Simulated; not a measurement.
# CH7AlBFGe: vertical energies of changing the electron count, by script

What does it cost to change the electron count of CH7AlBFGe? The task is vertical energies of changing the electron count, for CH7AlBFGe.

Computed with an electronic-structure code through its Python package. Level of theory: r2SCAN0/6-31G*.

## (1) The structure

Bond lengths: F1–C2 1.436 Å, C2–B3 1.579 Å, B3–Ge4 1.993 Å, Ge4–Al5 2.510 Å, C2–H6 1.101 Å, C2–H7 1.081 Å, B3–H8 1.243 Å, Ge4–H9 1.470 Å, Ge4–H10 1.578 Å, Al5–H11 1.556 Å, Al5–H12 1.593 Å. Angles (14 of 18 angles, heavy atoms first): F1–C2–B3 110.6°, C2–B3–Ge4 123.8°, B3–Ge4–Al5 108.2°, F1–C2–H6 108.6°, F1–C2–H7 110.7°, B3–C2–H6 108.5°, B3–C2–H7 108.1°, C2–B3–H8 120.0°, Ge4–B3–H8 116.1°, B3–Ge4–H9 112.7°, B3–Ge4–H10 108.1°, Al5–Ge4–H9 110.0°, Al5–Ge4–H10 106.7°, Ge4–Al5–H11 119.5°.

The script reads ch7albfge.xyz:

```xyz
12

F     0.83490   -2.22190    2.12370
C     0.23230   -1.42600    1.09210
B     0.93430   -0.01520    0.99880
Ge    0.48440    1.35780   -0.37350
Al   -1.40820    0.47850   -1.76890
H     0.35940   -1.94410    0.12870
H    -0.81750   -1.26550    1.29650
H     1.87930    0.25940    1.75790
H     1.62690    1.69620   -1.23400
H    -0.05990    2.63750    0.37270
H    -1.22280    0.33430   -3.30750
H    -2.76620    0.05380   -1.05240
```

## (2) The script

File ip.py:

```python
# -*- coding: utf-8 -*-
import dft as az

config = {
    "basis": "6-31G*",
    "xc": "r2scan0",
}


def energy_of(molecule, charge=0, unpaired=0):
    calc = (
        molecule.calculation()
        .basis(gaussian=config["basis"])
        .functional(config["xc"])
    )
    if charge:
        calc = calc.charge(charge)
    if unpaired:
        calc = calc.spin("collinear", total=unpaired)
    report = calc.run(threads=1).report
    if report["published_state_doubts"]:
        print("  doubts:", report["published_state_doubts"])
    return report["free_energy_ev"]


def main():
    system = az.Crystal.molecule_from_extxyz("ch7albfge.xyz")

    parent = energy_of(system, 0, 0)
    cation = energy_of(system, 1, 1)
    print(f"E(N)   = {parent:.5f} eV")
    print(f"E(N-1) = {cation:.5f} eV  (1 unpaired)")
    print(f"vertical ionisation energy {cation - parent:.3f} eV")


if __name__ == "__main__":
    main()
```

## (3) The input behind the calls

The engine receives this input (first run):

```yaml
crystal:
  periodic: [false, false, false]
  atoms:
    - { symbol: F, position_ang: [0.8349, -2.2219, 2.1237] }
    - { symbol: C, position_ang: [0.2323, -1.426, 1.0921] }
    - { symbol: B, position_ang: [0.9343, -0.0152, 0.9988] }
    - { symbol: Ge, position_ang: [0.4844, 1.3578, -0.3735] }
    - { symbol: Al, position_ang: [-1.4082, 0.4785, -1.7689] }
    - { symbol: H, position_ang: [0.3594, -1.9441, 0.1287] }
    - { symbol: H, position_ang: [-0.8175, -1.2655, 1.2965] }
    - { symbol: H, position_ang: [1.8793, 0.2594, 1.7579] }
    - { symbol: H, position_ang: [1.6269, 1.6962, -1.234] }
    - { symbol: H, position_ang: [-0.0599, 2.6375, 0.3727] }
    - { symbol: H, position_ang: [-1.2228, 0.3343, -3.3075] }
    - { symbol: H, position_ang: [-2.7662, 0.0538, -1.0524] }
basis:
  gaussian:
    orbitals: "6-31G*"
hamiltonian:
  xc: r2scan0
```

## (4) Running it

Launch:

```
$ python ip.py
```

Output:

```text
E(N)   = -67644.87652 eV
E(N-1) = -67635.93644 eV  (1 unpaired)
vertical ionisation energy 8.940 eV
```

It took 28 s on 1 thread of Arm Neoverse V2, shared host; peak memory 0.5 GiB.

## (5) What changed from run to run

The engine's inputs for the other runs:

Run 2, against run 1:

```diff
@@ -20,0 +21,4 @@
+magnetization:
+  spin_polarized: true
+  initial_magnetization: 1.0
+total_charge: 1.0
```

## (6) The engine's runs

One row for each of the 2 runs:

| run | system | unpaired or total moment | energy (eV) | <S²> | SCF cycles | CPU time (s) |
| --- | --- | --- | --- | --- | --- | --- |
| 1 | CH7AlBFGe | not set | -67644.8765 | 0.00 | 17 | 8.5 |
| 2 | CH7AlBFGe, charge +1 | 1 | -67635.9364 | 0.76 | 25 | 19 |

Totals carry meaning only in balanced differences at one level of theory.

## (7) Outcome

```
                  quantity     value
vertical ionisation energy  8.940 eV
             runs compared         2
```

In words: The ionisation energy is a difference of two total energies at the neutral geometry. At this unrelaxed geometry removing an electron costs 8.94 eV. The geometry is a force-field or estimated start, not a minimum of this method, and the basis set is short of its limit. All parts are taken at fixed geometry, without zero-point energy. At an unrelaxed start these energies can be a whole eV from those at the minimum, and a small affinity can change sign.
